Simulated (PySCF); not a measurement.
# C₂H₈AlNO: NMR shifts at several levels of theory

How much do the NMR shifts of C₂H₈AlNO (`C[NH][AlH][O]C`) depend on the level of theory, and what does each level cost?

Programs: PySCF 2.14.0, with density-fitted response routines of our own. Each step states its level of theory. These are calculated values for one molecule in the gas phase, unless marked as measured. Atoms count from 0, in the outputs and in this text.

**1. The starting structure**

13 atoms, charge 0, multiplicity 1; geometry from: GFN2-xTB. The atoms were then displaced at random by about 0.01 Å, so the start is not that level's minimum.

Bonds of the start (Å): C0–N1 1.43, N1–Al2 1.78, Al2–O3 1.70, O3–C4 1.36, C0–H5 1.11, C0–H6 1.11, C0–H7 1.07, N1–H8 1.00, Al2–H9 1.52, C4–H10 1.10, C4–H11 1.08, C4–H12 1.08.

**2. Optimising the geometry at PBE0-D3(BJ)/def2-SVP**

The job: settings as JSON, then the geometry in Å.

```
{"job": {"xc": "PBE0", "basis": "def2-SVP", "d3": "d3bj", "grid": 1, "shake": 0.01, "kind": "geom"}, "charge": 0, "multiplicity": 1}
C     -2.652840    -0.412770    -0.483470
N     -1.227480    -0.499340    -0.520270
Al    -0.073280     0.507840     0.381220
O      1.616690     0.349020     0.310020
C      2.968600     0.198030     0.238130
H     -2.950030     0.433430     0.178780
H     -3.073900    -0.170510    -1.478700
H     -3.125200    -1.300140    -0.122150
H     -0.933280    -1.236890    -1.122060
H     -0.545820     1.604580     1.322400
H      3.442200     1.177060     0.369580
H      3.269670    -0.222880    -0.706410
H      3.290480    -0.444310     1.038850
```

Run with:

```console
> OMP_NUM_THREADS=1 python probes_run.py task.json out
```

One launch serves the whole session: the jobs run in the order shown.

What it wrote:

```text
step   0  E = -452.89662291  max force = 0.035195
step   1  E = -452.90277564  max force = 0.003504
step   2  E = -452.90285144  max force = 0.001990
step   3  E = -452.90301126  max force = 0.000466
step   4  E = -452.90301586  max force = 0.000401
optimisation converged
```

It took 21 s on 1 thread of Arm Neoverse V1, shared host; peak memory 0.45 GiB.

Along the way:

| step | energy from step 0 (eV) | largest force component (eV/Å) |
| --- | --- | --- |
| 0 | 0.0000 | 1.8098 |
| 1 | -0.1674 | 0.1802 |
| 2 | -0.1695 | 0.1023 |
| 3 | -0.1738 | 0.0240 |
| 4 | -0.1740 | 0.0206 |

Close pairs (by a distance rule), those that changed most:

| bond | before (Å) | after (Å) | change (Å) |
| --- | --- | --- | --- |
| Al2–H9 | 1.521 | 1.580 | +0.059 |
| C0–H7 | 1.068 | 1.107 | +0.038 |
| C4–H12 | 1.076 | 1.106 | +0.030 |
| C4–H11 | 1.077 | 1.106 | +0.029 |
| Al2–O3 | 1.699 | 1.674 | -0.025 |
| N1–H8 | 0.996 | 1.015 | +0.019 |
| C0–N1 | 1.428 | 1.443 | +0.014 |
| C0–H5 | 1.115 | 1.102 | -0.013 |

The next job starts from the end point, and lists it.

| at the end point | value |
| --- | --- |
| point group (found at 0.08 Å tolerance) | C1 |
| rotational constants (GHz, main isotopes) | 16.704, 1.563, 1.456 |
| dipole moment (D) | 1.15 |

**3. NMR shieldings: PBE0/pcSseg-2**

The job: settings as JSON, then the geometry in Å.

```
{"job": {"kind": "nmr", "xc": "PBE0", "basis": "pcSseg-2", "pop": false}, "charge": 0, "multiplicity": 1}
C     -2.639573    -0.374674    -0.480254
N     -1.198617    -0.445260    -0.483553
Al    -0.065671     0.566551     0.431934
O      1.578198     0.298862     0.268355
C      2.940388     0.147693     0.210250
H     -2.978794     0.434940     0.186312
H     -3.064134    -0.159927    -1.479205
H     -3.117884    -1.303923    -0.116742
H     -0.848686    -1.180634    -1.089500
H     -0.636999     1.695121     1.378204
H      3.466680     1.114018     0.324083
H      3.261198    -0.290218    -0.753600
H      3.309474    -0.520793     1.010564
```

Method: GIAO PBE0/pcSseg-2 NMR shielding, non-relativistic, gas phase.

What it wrote:

```text
coarse grid: 10904 points
cycle   1  E = -453.0949930300  dE =  2.850e-01  |g| = 8.337e-01  |ddm| = 2.400e+00
cycle   2  E = -452.8383158493  dE =  2.567e-01  |g| = 1.408e+00  |ddm| = 1.289e+00
cycle   3  E = -453.2251743020  dE = -3.869e-01  |g| = 1.072e-01  |ddm| = 9.098e-01
cycle   4  E = -453.2263761740  dE = -1.202e-03  |g| = 7.076e-02  |ddm| = 8.356e-02
cycle   5  E = -453.2274025280  dE = -1.026e-03  |g| = 1.442e-02  |ddm| = 4.266e-02
cycle   6  E = -453.2274425886  dE = -4.006e-05  |g| = 3.534e-03  |ddm| = 8.902e-03
cycle   7  E = -453.2274452616  dE = -2.673e-06  |g| = 6.508e-04  |ddm| = 2.156e-03
final grid: 99488 points
cycle   8  E = -453.2309146631  dE = -6.808e-05  |g| = 9.590e-03  |ddm| = 2.619e-02
cycle   9  E = -453.2308942009  dE =  2.046e-05  |g| = 1.403e-02  |ddm| = 1.108e-02
cycle  10  E = -453.2309329223  dE = -3.872e-05  |g| = 1.514e-03  |ddm| = 6.914e-03
cycle  11  E = -453.2309333998  dE = -4.775e-07  |g| = 2.211e-04  |ddm| = 8.988e-04
cycle  12  E = -453.2309334096  dE = -9.846e-09  |g| = 6.448e-05  |ddm| = 1.669e-04
cycle  13  E = -453.2309334103  dE = -6.758e-10  |g| = 2.455e-05  |ddm| = 5.017e-05
converged SCF energy = -453.2309334103

GIAO shielding tensors (ppm)
atom      isotropic    diamagn.    paramagn.     s11        s22        s33       span
  0 C      154.184     233.249     -79.065    127.049    151.025    184.480     57.431
  1 N      217.573     323.249    -105.676    166.433    221.445    264.841     98.408
  2 Al     440.018     796.554    -356.537    390.986    429.239    499.828    108.843
  3 O      315.834     400.057     -84.222    272.462    331.237    343.804     71.342
  4 C      129.474     234.559    -105.085    101.758    102.717    183.947     82.189
  5 H       28.541      28.205       0.336     24.694     27.438     33.490      8.795
  6 H       28.599      26.674       1.925     23.338     26.728     35.731     12.392
  7 H       28.598      26.754       1.845     23.325     26.727     35.743     12.418
  8 H       30.409      34.559      -4.150     22.876     29.755     38.596     15.721
  9 H       27.075      29.769      -2.694     23.515     25.720     31.990      8.475
 10 H       27.314      27.067       0.247     23.162     25.080     33.701     10.539
 11 H       27.429      28.409      -0.980     23.139     25.306     33.843     10.704
 12 H       27.395      27.735      -0.340     23.234     25.110     33.842     10.608
```

Run time: 33 s. Hardware: 1 thread of Arm Neoverse V1, shared host; peak memory 1.2 GiB.

Shifts follow as δ = σ(reference) − σ, with reference shieldings (ppm) from runs at the same level and on the same kind of geometry: 1H TMS 31.25, 13C TMS 184.1, 15N NH3 261.7, 17O H2O 328.2, 27Al AlH4- 485.2. The references are single molecules in the gas phase, so shifts against H2O, NH3, PH3, H3PO4 or CFCl3 are not on the usual liquid scales and can be off by tens of ppm. Shifts against hydride references such as AlH4− lie on their own scale. Atoms listed in one row are averaged.

| atoms | environment | σ (ppm) | δ (ppm) |
| --- | --- | --- | --- |
| C4 | methyl carbon bonded to O | 129.5 | 54.7 |
| C0 | methyl carbon bonded to N | 154.2 | 29.9 |
| H9 | hydrogen on an aluminium bonded to N, O | 27.08 | 4.17 |
| H10, H11, H12 | hydrogen on a methyl carbon bonded to O | 27.38 | 3.87 |
| H5, H6, H7 | hydrogen on a methyl carbon bonded to N | 28.58 | 2.67 |
| H8 | hydrogen on a nitrogen bonded to C, Al | 30.41 | 0.84 |
| N1 | nitrogen bonded to C, Al, H | 217.6 | 44.1 |
| Al2 | aluminium bonded to N, O, H | 440.0 | 45.2 |
| O3 | oxygen bonded to C, Al | 315.8 | 12.3 |

**4. Nuclear shieldings: mPW1PW91/pcSseg-2**

The job, as its differences from that of step 3:

```diff
@@ -1,2 +1,2 @@
-{"job": {"kind": "nmr", "xc": "PBE0", "basis": "pcSseg-2", "pop": false}, "charge": 0, "multiplicity": 1}
+{"job": {"kind": "nmr", "xc": "mPW1PW91", "basis": "pcSseg-2", "pop": false}, "charge": 0, "multiplicity": 1}
 C     -2.639573    -0.374674    -0.480254
```

With the program's defaults for keys left out, this is: GIAO mPW1PW91/pcSseg-2 NMR shielding, non-relativistic, gas phase.

What it wrote:

```text
coarse grid: 10904 points
cycle   1  E = -453.4046497398  dE =  2.861e-01  |g| = 8.506e-01  |ddm| = 2.395e+00
cycle   2  E = -453.1401788724  dE =  2.645e-01  |g| = 1.432e+00  |ddm| = 1.305e+00
cycle   3  E = -453.5392624981  dE = -3.991e-01  |g| = 1.092e-01  |ddm| = 9.264e-01
cycle   4  E = -453.5405141965  dE = -1.252e-03  |g| = 7.257e-02  |ddm| = 8.527e-02
cycle   5  E = -453.5415923441  dE = -1.078e-03  |g| = 1.435e-02  |ddm| = 4.328e-02
cycle   6  E = -453.5416320619  dE = -3.972e-05  |g| = 3.567e-03  |ddm| = 8.942e-03
cycle   7  E = -453.5416347816  dE = -2.720e-06  |g| = 6.963e-04  |ddm| = 2.205e-03
final grid: 99488 points
cycle   8  E = -453.5448593250  dE = -6.666e-05  |g| = 7.040e-03  |ddm| = 2.526e-02
cycle   9  E = -453.5448497115  dE =  9.613e-06  |g| = 9.895e-03  |ddm| = 8.158e-03
cycle  10  E = -453.5448694028  dE = -1.969e-05  |g| = 1.183e-03  |ddm| = 4.977e-03
cycle  11  E = -453.5448696816  dE = -2.788e-07  |g| = 2.471e-04  |ddm| = 7.240e-04
cycle  12  E = -453.5448696939  dE = -1.232e-08  |g| = 5.773e-05  |ddm| = 1.624e-04
cycle  13  E = -453.5448696945  dE = -5.441e-10  |g| = 2.005e-05  |ddm| = 4.486e-05
converged SCF energy = -453.5448696945

GIAO shielding tensors (ppm)
atom      isotropic    diamagn.    paramagn.     s11        s22        s33       span
  0 C      153.350     233.738     -80.388    126.396    150.158    183.496     57.100
  1 N      217.185     323.278    -106.093    166.633    220.853    264.070     97.436
  2 Al     440.747     796.661    -355.914    391.613    430.123    500.505    108.892
  3 O      315.783     400.237     -84.454    272.939    331.106    343.303     70.364
  4 C      128.818     235.009    -106.191    101.279    102.215    182.961     81.682
  5 H       28.606      28.225       0.381     24.763     27.497     33.558      8.796
  6 H       28.658      26.671       1.987     23.433     26.786     35.757     12.323
  7 H       28.658      26.753       1.905     23.420     26.785     35.769     12.349
  8 H       30.481      34.650      -4.169     22.955     29.838     38.650     15.695
  9 H       27.167      29.854      -2.687     23.609     25.811     32.081      8.472
 10 H       27.384      27.035       0.349     23.245     25.154     33.754     10.509
 11 H       27.498      28.413      -0.914     23.222     25.381     33.892     10.669
 12 H       27.465      27.722      -0.258     23.318     25.184     33.892     10.575
```

Run time: 32 s. Hardware: 1 thread of Arm Neoverse V1, shared host; peak memory 1.2 GiB.

In short: δ C4 54.7, C0 30.2, N1 43.3, Al2 43.6, H9 4.13, H10 3.84 ppm (means over like atoms).

**5. NMR shieldings: WP04/pcSseg-2**

The job, as its differences from that of step 4:

```diff
@@ -1,2 +1,2 @@
-{"job": {"kind": "nmr", "xc": "mPW1PW91", "basis": "pcSseg-2", "pop": false}, "charge": 0, "multiplicity": 1}
+{"job": {"kind": "nmr", "xc": "WP04", "basis": "pcSseg-2", "pop": false}, "charge": 0, "multiplicity": 1}
 C     -2.639573    -0.374674    -0.480254
```

Method: GIAO WP04/pcSseg-2 NMR shielding, non-relativistic, gas phase.

What it wrote:

```text
coarse grid: 10904 points
cycle   1  E = -461.0602362994  dE =  3.242e-01  |g| = 1.274e+00  |ddm| = 2.361e+00
cycle   2  E = -460.1059017115  dE =  9.543e-01  |g| = 2.422e+00  |ddm| = 2.293e+00
cycle   3  E = -461.3500148760  dE = -1.244e+00  |g| = 2.531e-01  |ddm| = 1.898e+00
cycle   4  E = -461.3559544095  dE = -5.940e-03  |g| = 1.844e-01  |ddm| = 2.057e-01
cycle   5  E = -461.3628116010  dE = -6.857e-03  |g| = 3.840e-02  |ddm| = 1.078e-01
cycle   6  E = -461.3630875142  dE = -2.759e-04  |g| = 1.179e-02  |ddm| = 2.541e-02
cycle   7  E = -461.3631172427  dE = -2.973e-05  |g| = 2.059e-03  |ddm| = 6.874e-03
cycle   8  E = -461.3631180908  dE = -8.481e-07  |g| = 4.308e-04  |ddm| = 1.590e-03
final grid: 99488 points
cycle   9  E = -461.3713707226  dE = -1.242e-04  |g| = 8.437e-03  |ddm| = 3.909e-02
cycle  10  E = -461.3713547502  dE =  1.597e-05  |g| = 1.200e-02  |ddm| = 1.089e-02
cycle  11  E = -461.3713854968  dE = -3.075e-05  |g| = 1.852e-03  |ddm| = 6.658e-03
cycle  12  E = -461.3713861462  dE = -6.494e-07  |g| = 5.222e-04  |ddm| = 1.232e-03
cycle  13  E = -461.3713862000  dE = -5.384e-08  |g| = 1.472e-04  |ddm| = 3.518e-04
cycle  14  E = -461.3713862039  dE = -3.805e-09  |g| = 3.897e-05  |ddm| = 1.159e-04
cycle  15  E = -461.3713862041  dE = -2.423e-10  |g| = 1.350e-05  |ddm| = 2.501e-05
converged SCF energy = -461.3713862041

GIAO shielding tensors (ppm)
atom      isotropic    diamagn.    paramagn.     s11        s22        s33       span
  0 C      139.675     233.823     -94.148    113.468    135.457    170.100     56.633
  1 N      210.984     323.564    -112.580    174.097    206.710    252.146     78.049
  2 Al     455.375     797.976    -342.601    407.861    445.839    512.425    104.563
  3 O      314.542     401.170     -86.628    278.884    331.068    333.676     54.792
  4 C      116.222     233.709    -117.487     89.432     90.099    169.136     79.703
  5 H       29.137      28.730       0.407     25.467     27.958     33.985      8.518
  6 H       29.082      27.160       1.922     24.253     27.223     35.769     11.516
  7 H       29.081      27.256       1.825     24.242     27.222     35.779     11.537
  8 H       31.062      34.845      -3.782     23.633     30.542     39.011     15.378
  9 H       28.339      31.003      -2.664     24.822     27.042     33.152      8.330
 10 H       27.907      27.355       0.552     23.986     25.718     34.018     10.031
 11 H       28.009      28.693      -0.684     23.970     25.942     34.116     10.146
 12 H       27.980      28.038      -0.058     24.059     25.751     34.130     10.071
```

Run time: 34 s. Hardware: 1 thread of Arm Neoverse V1, shared host; peak memory 1.2 GiB.

Key values: δ C4 55.9, C0 32.4, N1 33.7, Al2 23.4, H10 3.65, H9 3.27 ppm (means over like atoms).

**6. Shielding tensors: B97-2/pcSseg-2**

The job, as its differences from that of step 5:

```diff
@@ -1,2 +1,2 @@
-{"job": {"kind": "nmr", "xc": "WP04", "basis": "pcSseg-2", "pop": false}, "charge": 0, "multiplicity": 1}
+{"job": {"kind": "nmr", "xc": "B97-2", "basis": "pcSseg-2", "pop": false}, "charge": 0, "multiplicity": 1}
 C     -2.639573    -0.374674    -0.480254
```

Level: GIAO B97-2/pcSseg-2 NMR shielding, non-relativistic, gas phase.

What it wrote:

```text
coarse grid: 10904 points
cycle   1  E = -453.3745735402  dE =  2.757e-01  |g| = 8.680e-01  |ddm| = 2.405e+00
cycle   2  E = -453.0618396833  dE =  3.127e-01  |g| = 1.511e+00  |ddm| = 1.404e+00
cycle   3  E = -453.5161691923  dE = -4.543e-01  |g| = 1.173e-01  |ddm| = 1.025e+00
cycle   4  E = -453.5175992367  dE = -1.430e-03  |g| = 8.136e-02  |ddm| = 9.686e-02
cycle   5  E = -453.5189717098  dE = -1.372e-03  |g| = 1.542e-02  |ddm| = 4.869e-02
cycle   6  E = -453.5190186309  dE = -4.692e-05  |g| = 4.165e-03  |ddm| = 1.010e-02
cycle   7  E = -453.5190223355  dE = -3.705e-06  |g| = 8.584e-04  |ddm| = 2.592e-03
final grid: 99488 points
cycle   8  E = -453.5224825061  dE = -8.974e-05  |g| = 6.108e-03  |ddm| = 3.183e-02
cycle   9  E = -453.5224791528  dE =  3.353e-06  |g| = 6.934e-03  |ddm| = 5.464e-03
cycle  10  E = -453.5224868157  dE = -7.663e-06  |g| = 1.625e-03  |ddm| = 3.516e-03
cycle  11  E = -453.5224872296  dE = -4.139e-07  |g| = 3.254e-04  |ddm| = 8.777e-04
cycle  12  E = -453.5224872503  dE = -2.073e-08  |g| = 9.291e-05  |ddm| = 2.081e-04
cycle  13  E = -453.5224872519  dE = -1.570e-09  |g| = 2.651e-05  |ddm| = 6.062e-05
cycle  14  E = -453.5224872520  dE = -1.510e-10  |g| = 4.348e-06  |ddm| = 1.630e-05
converged SCF energy = -453.5224872520

GIAO shielding tensors (ppm)
atom      isotropic    diamagn.    paramagn.     s11        s22        s33       span
  0 C      152.908     234.078     -81.170    126.120    149.525    183.080     56.960
  1 N      217.750     323.741    -105.990    170.276    220.293    262.682     92.406
  2 Al     450.986     796.826    -345.840    402.233    441.762    508.961    106.729
  3 O      316.275     401.186     -84.911    274.808    331.562    342.453     67.645
  4 C      128.825     235.325    -106.500    101.526    102.413    182.536     81.010
  5 H       28.668      28.330       0.338     24.858     27.550     33.597      8.739
  6 H       28.703      26.647       2.057     23.515     26.835     35.760     12.245
  7 H       28.702      26.738       1.964     23.502     26.834     35.772     12.271
  8 H       30.573      34.808      -4.235     23.099     29.935     38.685     15.586
  9 H       27.344      30.079      -2.734     23.804     25.999     32.230      8.426
 10 H       27.438      27.032       0.406     23.315     25.196     33.801     10.486
 11 H       27.552      28.517      -0.965     23.295     25.422     33.938     10.643
 12 H       27.519      27.779      -0.260     23.390     25.227     33.939     10.549
```

Wall time 34 s (1 thread of Arm Neoverse V1, shared host); peak memory 1.2 GiB.

This run: δ C4 54.6, C0 30.6, N1 41.8, Al2 41.4, H9 4.01, H10 3.86 ppm (means over like atoms).

**7. Shielding tensors: BHandHLYP/pcSseg-2**

The job, as its differences from that of step 6:

```diff
@@ -1,2 +1,2 @@
-{"job": {"kind": "nmr", "xc": "B97-2", "basis": "pcSseg-2", "pop": false}, "charge": 0, "multiplicity": 1}
+{"job": {"kind": "nmr", "xc": "BHandHLYP", "basis": "pcSseg-2", "pop": false}, "charge": 0, "multiplicity": 1}
 C     -2.639573    -0.374674    -0.480254
```

With the program's defaults for keys left out, this is: GIAO BHandHLYP/pcSseg-2 NMR shielding, non-relativistic, gas phase.

What it wrote:

```text
coarse grid: 10904 points
cycle   1  E = -453.3592332706  dE =  3.133e-01  |g| = 7.631e-01  |ddm| = 2.363e+00
cycle   2  E = -453.3040220706  dE =  5.521e-02  |g| = 9.524e-01  |ddm| = 8.689e-01
cycle   3  E = -453.4689439447  dE = -1.649e-01  |g| = 6.015e-02  |ddm| = 5.006e-01
cycle   4  E = -453.4694104471  dE = -4.665e-04  |g| = 3.660e-02  |ddm| = 4.858e-02
cycle   5  E = -453.4696806472  dE = -2.702e-04  |g| = 7.717e-03  |ddm| = 2.282e-02
cycle   6  E = -453.4696924395  dE = -1.179e-05  |g| = 1.183e-03  |ddm| = 4.939e-03
cycle   7  E = -453.4696928150  dE = -3.755e-07  |g| = 4.598e-04  |ddm| = 1.199e-03
final grid: 99488 points
cycle   8  E = -453.4745791291  dE = -3.050e-05  |g| = 2.559e-03  |ddm| = 1.865e-02
cycle   9  E = -453.4745793463  dE = -2.173e-07  |g| = 2.268e-03  |ddm| = 2.816e-03
cycle  10  E = -453.4745804915  dE = -1.145e-06  |g| = 3.370e-04  |ddm| = 1.354e-03
cycle  11  E = -453.4745805094  dE = -1.787e-08  |g| = 1.675e-04  |ddm| = 2.507e-04
cycle  12  E = -453.4745805151  dE = -5.720e-09  |g| = 1.859e-05  |ddm| = 8.627e-05
cycle  13  E = -453.4745805151  dE = -6.207e-11  |g| = 6.916e-06  |ddm| = 1.508e-05
converged SCF energy = -453.4745805151

GIAO shielding tensors (ppm)
atom      isotropic    diamagn.    paramagn.     s11        s22        s33       span
  0 C      154.882     229.241     -74.359    129.269    151.307    184.068     54.799
  1 N      222.165     323.210    -101.044    175.568    223.928    267.000     91.432
  2 Al     446.873     795.056    -348.182    397.145    435.462    508.013    110.868
  3 O      324.016     400.840     -76.824    283.652    338.795    349.602     65.950
  4 C      131.452     230.420     -98.967    105.231    106.079    183.047     77.816
  5 H       28.805      28.131       0.674     24.910     27.687     33.820      8.909
  6 H       28.840      26.901       1.938     23.620     26.980     35.919     12.299
  7 H       28.841      26.964       1.876     23.609     26.981     35.931     12.321
  8 H       30.773      34.720      -3.946     23.016     30.153     39.151     16.136
  9 H       27.457      29.809      -2.352     23.873     26.121     32.376      8.503
 10 H       27.642      27.271       0.371     23.502     25.492     33.932     10.430
 11 H       27.744      28.381      -0.637     23.473     25.728     34.031     10.558
 12 H       27.714      27.822      -0.108     23.559     25.521     34.062     10.503
```

Wall time 35 s (1 thread of Arm Neoverse V1, shared host); peak memory 1.2 GiB.

In short: δ C4 52.8, C0 29.4, N1 37.6, Al2 41.3, H9 3.99, H10 3.75 ppm (means over like atoms).

**8. Shielding tensors: CAM-B3LYP/pcSseg-2**

The job, as its differences from that of step 7:

```diff
@@ -1,2 +1,2 @@
-{"job": {"kind": "nmr", "xc": "BHandHLYP", "basis": "pcSseg-2", "pop": false}, "charge": 0, "multiplicity": 1}
+{"job": {"kind": "nmr", "xc": "CAM-B3LYP", "basis": "pcSseg-2", "pop": false}, "charge": 0, "multiplicity": 1}
 C     -2.639573    -0.374674    -0.480254
```

Method: GIAO CAM-B3LYP/pcSseg-2 NMR shielding, non-relativistic, gas phase.

What it wrote:

```text
coarse grid: 10904 points
cycle   1  E = -453.3709791798  dE =  3.252e-01  |g| = 8.461e-01  |ddm| = 2.360e+00
cycle   2  E = -453.2524890953  dE =  1.185e-01  |g| = 1.186e+00  |ddm| = 1.008e+00
cycle   3  E = -453.5032439694  dE = -2.508e-01  |g| = 7.281e-02  |ddm| = 6.090e-01
cycle   4  E = -453.5038003880  dE = -5.564e-04  |g| = 5.159e-02  |ddm| = 6.010e-02
cycle   5  E = -453.5043254547  dE = -5.251e-04  |g| = 9.263e-03  |ddm| = 2.979e-02
cycle   6  E = -453.5043429537  dE = -1.750e-05  |g| = 1.650e-03  |ddm| = 7.180e-03
cycle   7  E = -453.5043437527  dE = -7.990e-07  |g| = 7.124e-04  |ddm| = 2.056e-03
final grid: 99488 points
cycle   8  E = -453.5115338551  dE = -5.255e-05  |g| = 3.686e-03  |ddm| = 2.040e-02
cycle   9  E = -453.5115338639  dE = -8.758e-09  |g| = 3.593e-03  |ddm| = 3.909e-03
cycle  10  E = -453.5115366460  dE = -2.782e-06  |g| = 5.168e-04  |ddm| = 2.013e-03
cycle  11  E = -453.5115366843  dE = -3.830e-08  |g| = 2.615e-04  |ddm| = 3.614e-04
cycle  12  E = -453.5115366976  dE = -1.331e-08  |g| = 3.389e-05  |ddm| = 1.315e-04
cycle  13  E = -453.5115366978  dE = -1.639e-10  |g| = 1.240e-05  |ddm| = 2.170e-05
converged SCF energy = -453.5115366978

GIAO shielding tensors (ppm)
atom      isotropic    diamagn.    paramagn.     s11        s22        s33       span
  0 C      153.326     228.575     -75.250    126.471    149.698    183.807     57.336
  1 N      218.058     321.611    -103.553    168.406    220.545    265.223     96.817
  2 Al     430.499     795.716    -365.217    381.694    417.744    492.059    110.365
  3 O      317.499     398.973     -81.474    273.783    333.012    345.701     71.917
  4 C      128.402     229.644    -101.242    100.672    101.585    182.950     82.278
  5 H       28.611      28.044       0.567     24.812     27.505     33.515      8.703
  6 H       28.669      27.020       1.648     23.436     26.855     35.715     12.279
  7 H       28.669      27.064       1.605     23.424     26.855     35.727     12.303
  8 H       30.525      34.401      -3.876     23.026     29.971     38.578     15.552
  9 H       27.205      29.670      -2.465     23.661     25.880     32.074      8.413
 10 H       27.370      27.359       0.011     23.245     25.183     33.681     10.436
 11 H       27.481      28.212      -0.732     23.218     25.410     33.814     10.596
 12 H       27.452      27.773      -0.321     23.319     25.213     33.823     10.505
```

It took 48 s on 1 thread of Arm Neoverse V1, shared host; peak memory 1.4 GiB.

In short: δ C4 54.2, C0 29.2, N1 43.8, Al2 47.8, H9 4.13, H10 3.90 ppm (means over like atoms).

(Part 1 of 2 ends here.)
